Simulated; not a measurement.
# Li3PtC5: what a guessed cell relaxes into

The task: take a trial cell of Li3PtC5 to zero force and stress.

Method: DFT PBE, scalar-relativistic, plane waves, PAW.

**1. The structure to begin with**

Symmetry: R-3m, No. 166, trigonal system. Conventional cell: a = 5.312 Å, b = 5.312 Å, c = 14.011 Å, α = 90.00°, β = 90.00°, γ = 120.00°. Around Li (site symmetry 2/m) lie 2 C at 1.56 Å. Pt (site symmetry -3m) is surrounded by 2 C at 2.06 Å. Around C (site symmetry 3m) lie 3 Li at 1.56 Å and 1 Pt at 2.06 Å. C (site symmetry -3m) has 2 C at 2.45 Å and 6 Li at 2.66 Å in its first shell of neighbours. C (site symmetry 3m) is surrounded by 2 C at 2.45 to 2.49 Å and 3 Li at 2.69 Å.

Coordinates:

```cif
data_structure
_symmetry_space_group_name_H-M 'P 1'
_symmetry_Int_Tables_number 1
_cell_length_a 5.5871
_cell_length_b 5.5871
_cell_length_c 5.5871
_cell_angle_alpha 56.763
_cell_angle_beta 56.763
_cell_angle_gamma 56.763
_cell_volume 114.11
loop_
_atom_site_label
_atom_site_type_symbol
_atom_site_fract_x
_atom_site_fract_y
_atom_site_fract_z
_atom_site_occupancy
Li1 Li 0.50000 0.50000 0.00000 1
Li2 Li 0.00000 0.50000 0.50000 1
Li3 Li 0.50000 0.00000 0.50000 1
Pt1 Pt 0.50000 0.50000 0.50000 1
C1 C 0.64713 0.64713 0.64713 1
C2 C 0.35287 0.35287 0.35287 1
C3 C 0.00000 0.00000 0.00000 1
C4 C 0.82482 0.82482 0.82482 1
C5 C 0.17518 0.17518 0.17518 1
```

Recipe of the guess: random cell by space group and Wyckoff sites (R-3m, No. 166). Lengths come from tabulated atomic sizes and are only a guess.

**2. A first look at the guess**

The input, input.yaml:

```yaml
crystal:
  lattice:
    - [2.65578537, 1.5333184, 4.67026398]
    - [-2.65578537, 1.5333184, 4.67026398]
    - [0.0, -3.06663679, 4.67026398]
  atoms:
    - { symbol: Li, position: [0.5, 0.5, 0.0] }
    - { symbol: Li, position: [0.0, 0.5, 0.5] }
    - { symbol: Li, position: [0.5, 0.0, 0.5] }
    - { symbol: Pt, position: [0.5, 0.5, 0.5] }
    - { symbol: C, position: [0.64713423, 0.64713423, 0.64713423] }
    - { symbol: C, position: [0.35286577, 0.35286577, 0.35286577] }
    - { symbol: C, position: [0.0, 0.0, 0.0] }
    - { symbol: C, position: [0.82482006, 0.82482006, 0.82482006] }
    - { symbol: C, position: [0.17517994, 0.17517994, 0.17517994] }
basis:
  ecutwfc: 420
kpoints:
  mp_grid: { grid: [6, 6, 6] }
hamiltonian:
  xc: pbe
scf:
  occupations: { method: gaussian, width: 0.1 }
  lower_state_search: "off"
output:
  forces: true
  stress: true
  eigenvalues: true
```

The run is started by

```console
$ dft run input.yaml --threads 1 --pin off --max-ram 2560MiB --backend cpu --events-out ev --progress --plain --runs-dir out
```

Log, cut to the lines that bear on the results:

```text
[...]
SCF converged after 7 iterations
Free energy (F): -14363.456312 eV
[...]
E sigma→0 (E₀):  -14363.440551 eV
Entropy (-TS):   -0.031522 eV (-3.502 meV/atom)
Fermi energy:    4.957558 eV
[...]
--- Forces (eV/Å), atoms counted from 1 ---
  atom   1  Li    -0.00000000    -0.00000000     0.00000000
  atom   2  Li    -0.00000000     0.00000000     0.00000000
  atom   3  Li    -0.00000000     0.00000000     0.00000000
  atom   4  Pt    -0.00000000     0.00000000    -0.00000000
  atom   5  C      0.00000000    -0.00000000    -4.36915155
  atom   6  C      0.00000000     0.00000000     4.36915155
  atom   7  C     -0.00000000     0.00000000     0.00000000
  atom   8  C      0.00000000     0.00000000     0.40833681
[...]
--- Stress (GPa, compression-positive) ---
       19.987430      -0.000000      -0.000000
       -0.000000      19.987430      -0.000000
       -0.000000      -0.000000     -28.322553
  P = ⅓ Tr σ = 3.8841 GPa (38.841 kbar)
--- Band table (eV; the first three rows and the last of 32) ---
[...]
```

Wall time 18 s (1 thread of Intel Xeon at 2.50GHz (Skylake/Cascade Lake), shared host); peak memory 0.44 GiB.

Read-out: pressure 3.9 GPa, largest force 4.37 eV/Å, gap on this mesh none (metal). A guess like this is first relaxed loosely on the coarse mesh.

**3. Coarse relaxation**

input.yaml: that of step 2 with these lines changed.

```diff
@@ -28 +28,6 @@
   eigenvalues: true
+relax:
+  adjacent_minimum: "off"
+  f_tol: 0.04
+  max_steps: 70
+  cell: { stress_tol: 0.4 }
```

The run is started by

```console
$ dft run input.yaml --threads 1 --pin off --max-ram 2560MiB --backend cpu --events-out ev --progress --plain --runs-dir out
```

Log:

```text
Warning: RAYON_NUM_THREADS=1 ignored (pool sized by the plan → 1); use --threads N
Engine: dft, x86_64-unknown-linux-gnu
Pseudopotentials: kind: paw
Pseudopotential: Li, paw, valence charge 3, recommended cutoff 420 eV (normal), Li.paw
Pseudopotential: Pt, paw, valence charge 18, recommended cutoff 420 eV (normal), Pt.paw
Pseudopotential: C, paw, valence charge 4, recommended cutoff 420 eV (normal), C.paw
Functional definition: PBE
  parameter kappa = 0.804
  parameter beta = 0.06672455060314922
  exchange = pbe_x(kappa = kappa, mu = beta*pi^2/3)
  correlation = pbe_c(beta = beta)
Crystal: 9 atoms, lattice volume = 114.109 Å³
Basis set: ecut = 420 eV, 2223 PW (Γ), exchange–correlation on 80×80×80 points (8 copies of the dense FFT grid, shifted against one another)
Bands: 33, of which v1, the nominal top of the filled ones, is band 24 counted from 1 (23 counted from 0)
Symmetry: 12 space group operations
Space group: R-3m (ITA 166), of the structure as read, at distance tolerance 4.9e-5 Å
k-points: 32 of 216
Non-local potential: Li, projectors of the file, l = 0: 3, l = 1: 2, l = 2: 1
Non-local potential: Pt, projectors of the file, l = 0: 3, l = 1: 2, l = 2: 2, l = 3: 1
Non-local potential: C, projectors of the file, l = 0: 2, l = 1: 2, l = 2: 1
PAW form: soft (Blöchl's): semilocal exchange-correlation on the pseudo side does not see the compensation charge
PAW one-centre angular grid: Li, 110 points (default); XC on 64 Gauss nodes
PAW one-centre angular grid: Pt, 590 points (default); XC on 64 Gauss nodes
PAW one-centre angular grid: C, 110 points (default); XC on 64 Gauss nodes
Initial density: superposition of atomic densities (neutral atoms: chi_scale 0, normalization atom), corrected by the library's trained network
Initial wavefunctions: pseudopotential atomic-orbital guess
Functional: x = pbe(κ = 0.804, μ = 0.2195149727645171), c = pbe(β = 0.06672455060314922)
SCF iter   1: F=—  HF=-14363.514683 eV  |F-HF|=—  |Δ(HF+E_count)|=         —  Δρ=1.51e-2  dr2=5.68e-1  ethr=1.77e-3  ⟨swp⟩=6.0  Hψ=4215  notcnv=0
preconditioner: auto → Kerker (q_TF=auto, 2.353 Å⁻¹)  [metal: Δε(μ)=0.031 eV  Ē_g=6.365 eV  σ=0.100 eV  W_gap=0.17  n_scr=20 (ndim 8)  ℏωp=20.0 eV  f_vac=0.000  D(μ)=6.17/eV (n_scr^D=58)]
SCF iter   2: F=—  HF=-14363.474242 eV  |F-HF|=—  |Δ(HF+E_count)|=   4.04e-2  Δρ=7.41e-3  dr2=1.60e-1  ethr=1.21e-3  ⟨swp⟩=1.0  Hψ=1312  notcnv=0
SCF iter   3: F=—  HF=-14363.456758 eV  |F-HF|=—  |Δ(HF+E_count)|=   1.75e-2  Δρ=1.23e-3  dr2=5.19e-3  ethr=3.39e-4  ⟨swp⟩=1.0  Hψ=1024  notcnv=0
SCF iter   4: F=—  HF=-14363.456309 eV  |F-HF|=—  |Δ(HF+E_count)|=   4.48e-4  Δρ=3.41e-4  dr2=1.52e-4  ethr=1.10e-5  ⟨swp⟩=2.4  Hψ=1383  notcnv=0
SCF iter   5: F=—  HF=-14363.456331 eV  |F-HF|=—  |Δ(HF+E_count)|=   2.19e-5  Δρ=9.56e-5  dr2=1.37e-5  ethr=3.22e-7  ⟨swp⟩=2.7  Hψ=1532  notcnv=0
SCF iter   6: F=—  HF=-14363.456312 eV  |F-HF|=—  |Δ(HF+E_count)|=   1.95e-5  Δρ=2.15e-5  dr2=6.67e-7  ethr=2.91e-8  ⟨swp⟩=2.0  Hψ=1511  notcnv=0
SCF iter   7: F=-14363.456312 eV  HF=-14363.456312 eV  |F-HF|=2.55e-9  |Δ(HF+E_count)|=   1.37e-7  Δρ=4.53e-6  dr2=2.62e-8  ethr=2.13e-10  ⟨swp⟩=9.0  Hψ=4111  notcnv=0
SCF 1 converged in 7 iterations: F = -14363.456312 eV  dr2 = 2.62e-8
relax step   1: F+E_penalty+E_count = -14363.45631193 eV  Δ(F+E_penalty+E_count) = +0.000e0 eV  max|allowed force component| = 4.369e0 eV/Å  Δτ_max = 0.0000 Å  P = +3.884 GPa  Ω = 114.109 Å³  (7 SCF iters, dr2 threshold 1.00e-7 eV, accepted)
[... from here on, the SCF cycles and remarks between the steps are left out ...]
relax step   2: F+E_penalty+E_count = -14365.69272474 eV  Δ(F+E_penalty+E_count) = -2.236e0 eV  max|allowed force component| = 2.649e0 eV/Å  Δτ_max = 0.0671 Å  P = +5.971 GPa  Ω = 114.626 Å³  energy of the carried Pulay correction = -6.390e-4 eV  (6 SCF iters, dr2 threshold 9.00e-7 eV, accepted)
relax step   3: F+E_penalty+E_count = -14367.64226489 eV  Δ(F+E_penalty+E_count) = -1.950e0 eV  max|allowed force component| = 2.943e0 eV/Å  Δτ_max = 0.1238 Å  P = +10.939 GPa  Ω = 116.508 Å³  energy of the carried Pulay correction = -2.939e-3 eV  (7 SCF iters, dr2 threshold 9.00e-7 eV, accepted)
relax step   4: F+E_penalty+E_count = -14369.96761342 eV  Δ(F+E_penalty+E_count) = -2.325e0 eV  max|allowed force component| = 5.566e0 eV/Å  Δτ_max = 0.1993 Å  P = +9.352 GPa  Ω = 119.950 Å³  energy of the carried Pulay correction = -7.050e-3 eV  (7 SCF iters, dr2 threshold 9.00e-7 eV, accepted)
relax step   5: F+E_penalty+E_count = -14372.92624141 eV  Δ(F+E_penalty+E_count) = -2.959e0 eV  max|allowed force component| = 6.841e0 eV/Å  Δτ_max = 0.1975 Å  P = +8.686 GPa  Ω = 122.087 Å³  energy of the carried Pulay correction = -9.542e-3 eV  (8 SCF iters, dr2 threshold 9.00e-7 eV, accepted)
relax step   6: F+E_penalty+E_count = -14375.65364501 eV  Δ(F+E_penalty+E_count) = -2.727e0 eV  max|allowed force component| = 4.751e0 eV/Å  Δτ_max = 0.1954 Å  P = +11.445 GPa  Ω = 123.922 Å³  energy of the carried Pulay correction = -1.165e-2 eV  (9 SCF iters, dr2 threshold 9.00e-7 eV, accepted)
relax step   7: F+E_penalty+E_count = -14377.07134007 eV  Δ(F+E_penalty+E_count) = -1.418e0 eV  max|allowed force component| = 1.973e0 eV/Å  Δτ_max = 0.1949 Å  P = +11.725 GPa  Ω = 130.846 Å³  energy of the carried Pulay correction = -1.931e-2 eV  (9 SCF iters, dr2 threshold 9.00e-7 eV, accepted)
relax step   8: F+E_penalty+E_count = -14377.63614177 eV  Δ(F+E_penalty+E_count) = -5.648e-1 eV  max|allowed force component| = 1.472e0 eV/Å  Δτ_max = 0.0194 Å  P = +0.177 GPa  Ω = 146.440 Å³  energy of the carried Pulay correction = -3.508e-2 eV  (9 SCF iters, dr2 threshold 9.00e-7 eV, accepted)
relax step   9: F+E_penalty+E_count = -14377.77208721 eV  Δ(F+E_penalty+E_count) = -1.359e-1 eV  max|allowed force component| = 2.718e-1 eV/Å  Δτ_max = 0.0533 Å  P = -0.598 GPa  Ω = 155.371 Å³  energy of the carried Pulay correction = -4.330e-2 eV  (9 SCF iters, dr2 threshold 9.00e-7 eV, accepted)
relax step  10: F+E_penalty+E_count = -14377.81573557 eV  Δ(F+E_penalty+E_count) = -4.365e-2 eV  max|allowed force component| = 3.314e-1 eV/Å  Δτ_max = 0.0474 Å  P = +0.085 GPa  Ω = 156.964 Å³  energy of the carried Pulay correction = -4.472e-2 eV  (8 SCF iters, dr2 threshold 9.00e-7 eV, accepted)
relax step  11: F+E_penalty+E_count = -14377.88457543 eV  Δ(F+E_penalty+E_count) = -6.884e-2 eV  max|allowed force component| = 7.520e-1 eV/Å  Δτ_max = 0.1093 Å  P = +0.939 GPa  Ω = 160.767 Å³  energy of the carried Pulay correction = -4.802e-2 eV  (9 SCF iters, dr2 threshold 9.00e-7 eV, accepted)
relax step  12: F+E_penalty+E_count = -14377.92232505 eV  Δ(F+E_penalty+E_count) = -3.775e-2 eV  max|allowed force component| = 9.271e-2 eV/Å  Δτ_max = 0.0660 Å  P = -0.141 GPa  Ω = 163.845 Å³  energy of the carried Pulay correction = -5.063e-2 eV  (8 SCF iters, dr2 threshold 9.00e-7 eV, accepted)
relax step  13: F+E_penalty+E_count = -14377.92512128 eV  Δ(F+E_penalty+E_count) = -2.796e-3 eV  max|allowed force component| = 3.099e-2 eV/Å  Δτ_max = 0.0224 Å  P = -0.001 GPa  Ω = 164.246 Å³  energy of the carried Pulay correction = -5.097e-2 eV  (8 SCF iters, dr2 threshold 5.37e-7 eV, accepted)
relax step  14: F+E_penalty+E_count = -14378.38089986 eV  Δ(F+E_penalty+E_count) = -4.558e-1 eV  max|allowed force component| = 6.424e-2 eV/Å  Δτ_max = 0.0000 Å  P = +2.750 GPa  Ω = 164.246 Å³  stress off target by 3.76e0 GPa  SCF on the basis re-selected at this cell (its energy is not comparable with the rows above)  (9 SCF iters)
relax step  15: F+E_penalty+E_count = -14378.54099178 eV  Δ(F+E_penalty+E_count) = -1.601e-1 eV  max|allowed force component| = 6.665e-2 eV/Å  Δτ_max = 0.0406 Å  P = +1.754 GPa  Ω = 170.130 Å³  energy of the carried Pulay correction = -6.744e-3 eV  (8 SCF iters, dr2 threshold 9.00e-7 eV, accepted)
relax step  16: F+E_penalty+E_count = -14378.68674949 eV  Δ(F+E_penalty+E_count) = -1.458e-1 eV  max|allowed force component| = 2.366e-1 eV/Å  Δτ_max = 0.0545 Å  P = +0.855 GPa  Ω = 178.696 Å³  energy of the carried Pulay correction = -1.990e-2 eV  (8 SCF iters, dr2 threshold 9.00e-7 eV, accepted)
relax step  17: F+E_penalty+E_count = -14378.76246312 eV  Δ(F+E_penalty+E_count) = -7.571e-2 eV  max|allowed force component| = 3.155e-1 eV/Å  Δτ_max = 0.0965 Å  P = +0.410 GPa  Ω = 180.562 Å³  energy of the carried Pulay correction = -2.351e-2 eV  (9 SCF iters, dr2 threshold 9.00e-7 eV, accepted)
relax step  18: F+E_penalty+E_count = -14378.81641486 eV  Δ(F+E_penalty+E_count) = -5.395e-2 eV  max|allowed force component| = 5.581e-1 eV/Å  Δτ_max = 0.1082 Å  P = +0.014 GPa  Ω = 178.665 Å³  energy of the carried Pulay correction = -2.014e-2 eV  (9 SCF iters, dr2 threshold 9.00e-7 eV, accepted)
relax step  19: F+E_penalty+E_count = -14378.99707802 eV  Δ(F+E_penalty+E_count) = -1.807e-1 eV  max|allowed force component| = 7.089e-1 eV/Å  Δτ_max = 0.1188 Å  P = -0.384 GPa  Ω = 172.122 Å³  energy of the carried Pulay correction = -9.939e-3 eV  (7 SCF iters, dr2 threshold 9.00e-7 eV, accepted)
relax step  20: F+E_penalty+E_count = -14379.26189095 eV  Δ(F+E_penalty+E_count) = -2.648e-1 eV  max|allowed force component| = 1.603e0 eV/Å  Δτ_max = 0.1742 Å  P = -1.651 GPa  Ω = 163.435 Å³  energy of the carried Pulay correction = +6.034e-5 eV  (8 SCF iters, dr2 threshold 9.00e-7 eV, accepted)
relax step  21: F+E_penalty+E_count = -14381.72444743 eV  Δ(F+E_penalty+E_count) = -2.463e0 eV  max|allowed force component| = 7.803e0 eV/Å  Δτ_max = 0.1167 Å  P = -7.210 GPa  Ω = 153.811 Å³  energy of the carried Pulay correction = +7.451e-3 eV  (7 SCF iters, dr2 threshold 9.00e-7 eV, accepted)
relax step  22: F+E_penalty+E_count = -14386.52634748 eV  Δ(F+E_penalty+E_count) = -4.802e0 eV  max|allowed force component| = 1.022e1 eV/Å  Δτ_max = 0.1836 Å  P = -4.827 GPa  Ω = 143.672 Å³  energy of the carried Pulay correction = +1.222e-2 eV  (7 SCF iters, dr2 threshold 9.00e-7 eV, accepted)
relax step  23: F+E_penalty+E_count = -14389.66864349 eV  Δ(F+E_penalty+E_count) = -3.142e0 eV  max|allowed force component| = 4.270e0 eV/Å  Δτ_max = 0.1949 Å  P = +2.629 GPa  Ω = 136.975 Å³  energy of the carried Pulay correction = +1.418e-2 eV  (7 SCF iters, dr2 threshold 9.00e-7 eV, accepted)
relax step  24: F+E_penalty+E_count = -14389.42885919 eV  Δ(F+E_penalty+E_count) = +2.398e-1 eV  max|allowed force component| = 3.583e0 eV/Å  Δτ_max = 0.1948 Å  P = -7.479 GPa  Ω = 144.539 Å³  energy of the carried Pulay correction = +1.191e-2 eV  (8 SCF iters, dr2 threshold 9.00e-7 eV, rejected (line search))
relax step  25: F+E_penalty+E_count = -14389.99447095 eV  Δ(F+E_penalty+E_count) = -3.258e-1 eV  max|allowed force component| = 8.013e-1 eV/Å  Δτ_max = 0.0974 Å  P = +0.402 GPa  Ω = 137.518 Å³  energy of the carried Pulay correction = +1.407e-2 eV  (9 SCF iters, accepted)
relax step  26: F+E_penalty+E_count = -14390.00548879 eV  Δ(F+E_penalty+E_count) = -1.102e-2 eV  max|allowed force component| = 2.637e-2 eV/Å  Δτ_max = 0.0206 Å  P = +0.080 GPa  Ω = 137.713 Å³  energy of the carried Pulay correction = +1.402e-2 eV  (5 SCF iters, dr2 threshold 9.00e-7 eV, accepted)
relax step  27: F+E_penalty+E_count = -14390.14753381 eV  Δ(F+E_penalty+E_count) = -1.420e-1 eV  max|allowed force component| = 2.464e-2 eV/Å  Δτ_max = 0.0000 Å  P = +1.241 GPa  Ω = 137.713 Å³  stress off target by 1.83e0 GPa  SCF on the basis re-selected at this cell (its energy is not comparable with the rows above)  (7 SCF iters)
relax step  28: F+E_penalty+E_count = -14390.16232087 eV  Δ(F+E_penalty+E_count) = -1.479e-2 eV  max|allowed force component| = 3.573e-2 eV/Å  Δτ_max = 0.0005 Å  P = +1.008 GPa  Ω = 139.353 Å³  energy of the carried Pulay correction = -2.233e-3 eV  (5 SCF iters, dr2 threshold 9.00e-7 eV, accepted)
relax step  29: F+E_penalty+E_count = -14390.17921448 eV  Δ(F+E_penalty+E_count) = -1.689e-2 eV  max|allowed force component| = 1.082e-1 eV/Å  Δτ_max = 0.0030 Å  P = -0.254 GPa  Ω = 145.078 Å³  energy of the carried Pulay correction = -9.746e-3 eV  (7 SCF iters, dr2 threshold 9.00e-7 eV, accepted)
relax step  30: F+E_penalty+E_count = -14390.17955215 eV  Δ(F+E_penalty+E_count) = -3.377e-4 eV  max|allowed force component| = 2.597e-2 eV/Å  Δτ_max = 0.0009 Å  P = +0.086 GPa  Ω = 145.217 Å³  energy of the carried Pulay correction = -9.991e-3 eV  (5 SCF iters, dr2 threshold 9.00e-7 eV, accepted)
relax step  31: F+E_penalty+E_count = -14390.19286531 eV  Δ(F+E_penalty+E_count) = -1.331e-2 eV  max|allowed force component| = 2.448e-2 eV/Å  Δτ_max = 0.0000 Å  P = +0.201 GPa  Ω = 145.217 Å³  stress off target by 3.12e-1 GPa  SCF on the basis re-selected at this cell (its energy is not comparable with the rows above)  (5 SCF iters)
basis re-selected at this cell: Δ(F+E_penalty+E_count) = -1.331e-2 eV, ΔP = +0.115 GPa vs the last step (what re-selecting the basis moved, of the pressure what is left beyond the Pulay correction that the steps carried, after the strain that the cell walked since its last selection, with what the two solves' SCF thresholds leave and, on support functions, any second-order correction that the steps lacked; it is no measure of the basis error at this ecutwfc). This SCF's stress stands 3.12e-1 GPa from its target on what of the cell is left free (relax.cell.stress_tol is 4.00e-1 GPa) and its largest allowed force component is 2.45e-2 eV/Å (relax.f_tol is 4.00e-2 eV/Å): within both
SCF converged after 5 iterations
Free energy (F): -14390.192865 eV
Harris-Foulkes:  -14390.192865 eV  (|F-HF|=2.79e-9)
Internal energy: -14390.176728 eV  (E = F + TS)
E sigma→0 (E₀):  -14390.184796 eV
Entropy (-TS):   -0.016138 eV (-1.793 meV/atom)
Fermi energy:    4.072730 eV
--- Per-component energies (eV) ---
  E_band       = -808.930537
  E_kinetic    = 1147.747992
  E_local      = -4840.264208  (includes V_loc(G=0)·N_el)
  E_nonlocal   = 236.531132
  E_hartree    = 1822.345036
  E_xc         = -530.729949
  E_vxc        = -636.636827  (∫ρ·V_xc dr)
  E_paw        = -10013.418606  (= ΣΔE_a)
  E_vpaw       = -360.997773  (= ΣTr[D̂ρ^β])
  E_aug_tail   = 0.000318  (compensation charges beyond the density's cutoff)
  E_ewald      = -2212.388444
  E_smearing   = -0.016138  (= −TS)
  E_closure    = 0.000000  (closes the sum)
  Σ components = -14390.192865   (vs F -14390.192865, Δ=0.00e0)
--- Forces (eV/Å), atoms counted from 1 ---
  atom   1  Li     0.00000000     0.00000000     0.00000000
  atom   2  Li     0.00000000     0.00000000     0.00000000
  atom   3  Li    -0.00000000     0.00000000    -0.00000000
  atom   4  Pt     0.00000000    -0.00000000     0.00000000
  atom   5  C      0.00000000    -0.00000000    -0.02448349
  atom   6  C     -0.00000000     0.00000000     0.02448349
  atom   7  C      0.00000000     0.00000000     0.00000000
  atom   8  C      0.00000000     0.00000000     0.00548949
  atom   9  C     -0.00000000    -0.00000000    -0.00548949
  max |Σ_I F_I| component: 9.25e-18 eV/Å
--- Stress (GPa, compression-positive) ---
        0.145196       0.000000      -0.000000
        0.000000       0.145196       0.000000
       -0.000000       0.000000       0.311962
  P = ⅓ Tr σ = 0.2008 GPa (2.008 kbar)
--- Band table (eV; the first three rows and the last of 32) ---
  k-point 0: bands = ["-94.4663", "-49.2257", "-48.4513", "-48.4513", "-42.1583", "-42.1564", "-42.1564", "-12.0784", "-10.8085", "-9.0582", "-6.5525", "-4.5857", "-1.0653", "-1.0653", "-1.0311", "-1.0311", "-0.9482", "0.8507", "1.3895", "1.3895", "1.8857", "1.8857", "2.2947", "2.2947", "6.4901", "6.4901", "7.4981", "8.1527", "8.1527", "10.6672", "10.6672", "10.6968", "10.7439"]
[... 3 lines left out ...]
--- Relaxed structure (28 steps of the walk, 27 accepted, 3 SCFs on fresh bases) ---
  F+E_penalty+E_count = -14390.19286531 eV   max|allowed force component| = 2.448e-2 eV/Å   (the final SCF, on the basis selected at the relaxed cell)
  cell:  # Å, volume = 145.2172 Å³
    - [3.729558440510344, 2.153261570662612, 3.0137875499406217]
    - [-3.729558440510344, 2.153261570662612, 3.0137875499406217]
    - [1.3607502666329925e-32, -4.306523138098652, 3.0137875522459106]
  atoms:
    - { symbol: Li, position: [0.5, 0.5, 0.0] }
    - { symbol: Li, position: [0.0, 0.5, 0.5] }
    - { symbol: Li, position: [0.5, 0.0, 0.5] }
    - { symbol: Pt, position: [0.5000000000000001, 0.5000000000000001, 0.5000000000000001] }
    - { symbol: C, position: [0.7123152552329562, 0.7123152552329562, 0.7123152552329561] }
    - { symbol: C, position: [0.2876847447670439, 0.2876847447670439, 0.28768474476704387] }
    - { symbol: C, position: [1.3490499285865796e-18, 1.3490499285865949e-18, 1.3490499302065e-18] }
    - { symbol: C, position: [0.8560993513677291, 0.8560993513677291, 0.856099351367729] }
    - { symbol: C, position: [0.14390064863227092, 0.14390064863227092, 0.14390064863227095] }
```

Run time: 15 min. Hardware: 1 thread of Intel Xeon at 2.50GHz (Skylake/Cascade Lake), shared host; peak memory 0.51 GiB.

The steps of the relaxation:

| step | energy from step 1 (eV/cell) | largest force component (eV/Å) | pressure (GPa) | volume (Å³) |
| --- | --- | --- | --- | --- |
| 1 | 0.0000 | 4.3692 | 3.88 | 114.11 |
| 2 | -2.2364 | 2.6492 | 5.97 | 114.63 |
| 3 | -4.1860 | 2.9434 | 10.94 | 116.51 |
| 4 | -6.5113 | 5.5656 | 9.35 | 119.95 |
| 5 | -9.4699 | 6.8406 | 8.69 | 122.09 |
| 6 | -12.1973 | 4.7509 | 11.44 | 123.92 |
| 7 | -13.6150 | 1.9731 | 11.73 | 130.85 |
| 8 | -14.1798 | 1.4721 | 0.18 | 146.44 |
| 9 | -14.3158 | 0.2718 | -0.60 | 155.37 |
| 10 | -14.3594 | 0.3314 | 0.09 | 156.96 |
| 11 | -14.4283 | 0.7520 | 0.94 | 160.77 |
| 12 | -14.4660 | 0.0927 | -0.14 | 163.84 |
| 13 | -14.4688 | 0.0310 | 0.00 | 164.25 |
| 14 | -14.9246 | 0.0642 | 2.75 | 164.25 |
| 15 | -15.0847 | 0.0666 | 1.75 | 170.13 |
| 16 | -15.2304 | 0.2366 | 0.85 | 178.70 |
| 17 | -15.3062 | 0.3155 | 0.41 | 180.56 |
| 18 | -15.3601 | 0.5581 | 0.01 | 178.66 |
| 19 | -15.5408 | 0.7089 | -0.38 | 172.12 |
| 20 | -15.8056 | 1.6034 | -1.65 | 163.43 |
| 21 | -18.2681 | 7.8027 | -7.21 | 153.81 |
| 22 | -23.0700 | 10.2217 | -4.83 | 143.67 |
| 23 | -26.2123 | 4.2700 | 2.63 | 136.98 |
| 24 | -25.9725 | 3.5834 | -7.48 | 144.54 |
| 25 | -26.5382 | 0.8013 | 0.40 | 137.52 |
| 26 | -26.5492 | 0.0264 | 0.08 | 137.71 |
| 27 | -26.6912 | 0.0246 | 1.24 | 137.71 |
| 28 | -26.7060 | 0.0357 | 1.01 | 139.35 |
| 29 | -26.7229 | 0.1082 | -0.25 | 145.08 |
| 30 | -26.7232 | 0.0260 | 0.09 | 145.22 |
| 31 | -26.7366 | 0.0245 | 0.20 | 145.22 |

Step 1 is the start. Steps 14, 27, 31 each repeat the geometry before them on a plane-wave basis chosen anew, so the energy can jump there without any move. Step 24 was tried and not accepted.

Lengths and angles in the start's conventional setting:

|  | before | after | change |
| --- | --- | --- | --- |
| a (Å) | 5.312 | 7.459 | +40.4 % |
| b (Å) | 5.312 | 7.459 | +40.4 % |
| c (Å) | 14.011 | 9.041 | -35.5 % |
| volume (Å³/atom) | 12.68 | 16.14 | +27.3 % |
| shortest distance (Å) | 1.558 | 1.300 | -16.5 % |
| space group (0.01 Å) | R-3m | R-3m | same |

The run keeps the 12 symmetry operations of the start, so it could not have lowered the symmetry.

[end of part 1 of 2]
